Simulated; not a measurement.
# One shape, several levels: [SiF3]− (SMILES F[Si-](F)F)

Aim: a comparison of 6 runs (BHLYP/STO-3G, BLYP/STO-3G, SVWN5/STO-3G, UB3LYP/STO-3G, UPBE/STO-3G, CCSDT/STO-3G) of [SiF3]−. 

The results are computed with an electronic-structure code.

5 further runs of the same task are left out: 4 that didn't finish, 1 set aside as unsound or not needed.

### Step 1. The molecule

[SiF3]−: 4 atoms, total charge -1, spin state singlet. As SMILES, `F[Si-](F)F`. The F4–Si1 distance was set to 2.121 Å, away from the relaxed value.

Bond lengths: Si1–F2 1.693 Å, Si1–F3 1.696 Å. Angles: F2–Si1–F3 93.7°. A long bond or contact: Si1–F4 2.121 Å.

### Step 2. The energy at BHLYP/STO-3G (run 1)

Input file job.yaml:

```yaml
crystal:
  periodic: [false, false, false]
  atoms:
    - {symbol: Si, position_ang: [0.178558, 0.313499, 0.912654]}
    - {symbol: F, position_ang: [1.611338, 0.276769, 0.010654]}
    - {symbol: F, position_ang: [-0.504282, 1.557979, -0.015206]}
    - {symbol: F, position_ang: [-0.736530, -1.225060, -0.225300]}
basis:
  gaussian:
    orbitals: STO-3G
total_charge: -1
hamiltonian:
  xc: {name: BHLYP}
accuracy: high
```

Run with:

```sh
$ dft run job.yaml --threads 1 --pin off --max-ram 2610MiB --events-out events.jsonl --progress --plain --runs-dir runs
```

Standard output:

```text
Warning: RAYON_NUM_THREADS=1 ignored (pool sized by the plan → 1); use --threads N
Functional definition: BHLYP
  name "BHLYP"
  parameter a = 0.5
  exchange = (1 - a)*b88_x + a*exact_x
  correlation = lyp_c
448 factors; integrals over basis functions are off by at most 3.8e-8 eV
mean field evaluation 1: about -15809.9416 eV, gradient 1.9e1 eV
mean field evaluation 2: about -15810.0698 eV, gradient 2.2e1 eV
mean field evaluation 4: about -15812.0642 eV, gradient 6.1e-1 eV
mean field evaluation 8: about -15812.0994 eV, gradient 1.9e-3 eV
mean field evaluation 16: about -15812.0994 eV, gradient 8.3e-8 eV
mean field -15812.09940797 eV, -581.0839354171 hartree, gradient 7.9e-8 eV, S^2 0.000000; 0 other end points of the search recorded, 0 dependent functions left out
reference -15812.09942217 eV, -581.0839359387 hartree; 21, 21 occupied and 3, 3 virtual orbitals, 448 factors
Total energy: -15812.09942217 eV, -581.0839359387 hartree
```

Run time: 0.48 s. Hardware: 1 thread of AMD EPYC 9R45 (Zen 5), shared host; peak memory 0.12 GiB.

### Step 3. A single-point energy at BLYP/STO-3G (run 2)

Input file molecule.yaml:

```yaml
crystal:
  periodic: [false, false, false]
  atoms:
    - {symbol: Si, position_ang: [0.178558, 0.313499, 0.912654]}
    - {symbol: F, position_ang: [1.611338, 0.276769, 0.010654]}
    - {symbol: F, position_ang: [-0.504282, 1.557979, -0.015206]}
    - {symbol: F, position_ang: [-0.736530, -1.225060, -0.225300]}
basis:
  gaussian: {orbitals: STO-3G}
accuracy: high
hamiltonian: {xc: {name: BLYP}}
total_charge: -1
```

Run with:

```sh
$ dft run molecule.yaml --threads 1 --pin off --max-ram 2610MiB --events-out events.jsonl --progress --plain --runs-dir runs
```

Standard output:

```text
Warning: RAYON_NUM_THREADS=1 ignored (pool sized by the plan → 1); use --threads N
Functional definition: BLYP
  name "BLYP"
  parameter beta = 0.0042
  parameter a = 0.04918
  parameter b = 0.132
  parameter c = 0.2533
  parameter d = 0.349
  exchange = b88_x(beta = beta)
  correlation = lyp_c(a = a, b = b, c = c, d = d)
448 factors; integrals over basis functions are off by at most 3.8e-8 eV
mean field evaluation 1: about -15809.8111 eV, gradient 1.3e1 eV
mean field evaluation 2: about -15798.9680 eV, gradient 6.0e1 eV
mean field evaluation 4: about -15810.6847 eV, gradient 1.9e0 eV
mean field evaluation 8: about -15810.6589 eV, gradient 5.8e-2 eV
mean field evaluation 16: about -15810.6589 eV, gradient 4.7e-7 eV
mean field -15810.65891914 eV, -581.0309984290 hartree, gradient 3.7e-8 eV, S^2 0.000000; 0 other end points of the search recorded, 0 dependent functions left out
reference -15810.65894746 eV, -581.0309994697 hartree; 21, 21 occupied and 3, 3 virtual orbitals, 448 factors
Total energy: -15810.65894746 eV, -581.0309994697 hartree
```

Wall time 0.46 s (1 thread of AMD EPYC 9R45 (Zen 5), shared host).

Runs 3 to 5 aren't shown in full; the table further down has their settings and results.

### Step 4. The energy at CCSDT/STO-3G (run 6)

Input file job.yaml:

```yaml
crystal:
  periodic: [false, false, false]
  atoms:
    - symbol: Si
      position_ang: [0.178558, 0.313499, 0.912654]
    - symbol: F
      position_ang: [1.611338, 0.276769, 0.010654]
    - symbol: F
      position_ang: [-0.504282, 1.557979, -0.015206]
    - symbol: F
      position_ang: [-0.736530, -1.225060, -0.225300]
basis:
  gaussian:
    orbitals: STO-3G
total_charge: -1
correlation:
  method: ccsdt
  frozen_orbitals: {F: 1, Si: 5}
accuracy: high
scf:
  omitted_lower_state_checks: [cluster_reference, increment]
```

Run with:

```sh
$ dft run job.yaml --threads 1 --pin off --max-ram 2610MiB --events-out events.jsonl --progress --plain --runs-dir runs
```

Standard output:

```text
Warning: RAYON_NUM_THREADS=1 ignored (pool sized by the plan → 1); use --threads N
[... 11 lines left out ...]
8 core orbitals not correlated: weight in the atoms' cores, before any rotation towards them, 1.000 or more for the frozen orbitals, at most 0.000 for the correlated occupied ones
[... 32 lines left out ...]
Total energy: -15772.57954480 eV, -579.6316072330 hartree
Checks for a lower state left out: cluster_reference, increment
```

Run time: 0.26 s. Hardware: 1 thread of AMD EPYC 9R45 (Zen 5), shared host.

### Step 5. Overview of the runs

| run | level | frozen core orbitals | energy (Eh) | wall time |
| --- | --- | --- | --- | --- |
| 1 | BHLYP/STO-3G | – | -581.083936 | 0.48 s |
| 2 | BLYP/STO-3G | – | -581.030999 | 0.46 s |
| 3 | SVWN5/STO-3G | – | -578.015328 | 0.3 s |
| 4 | UB3LYP/STO-3G | – | -581.134236 | 0.78 s |
| 5 | UPBE/STO-3G | – | -580.708666 | 0.74 s |
| 6 | CCSDT/STO-3G | 8 | -579.631607 | 0.26 s |

### Step 6. Summary of results

| quantity | value |
| --- | --- |
| run 6: total energy | -579.63161 Eh |
| run 6: correlation energy (8 core orbitals frozen) | -98.2 mEh |
| run 6: T1 diagnostic | 0.015 |

Totals of different functionals can't be ranked against each other. In runs 1, 2, 3, 4, 5, 6 the basis is minimal, so the values are rough. All runs together took 3 s, the longest 0.78 s.
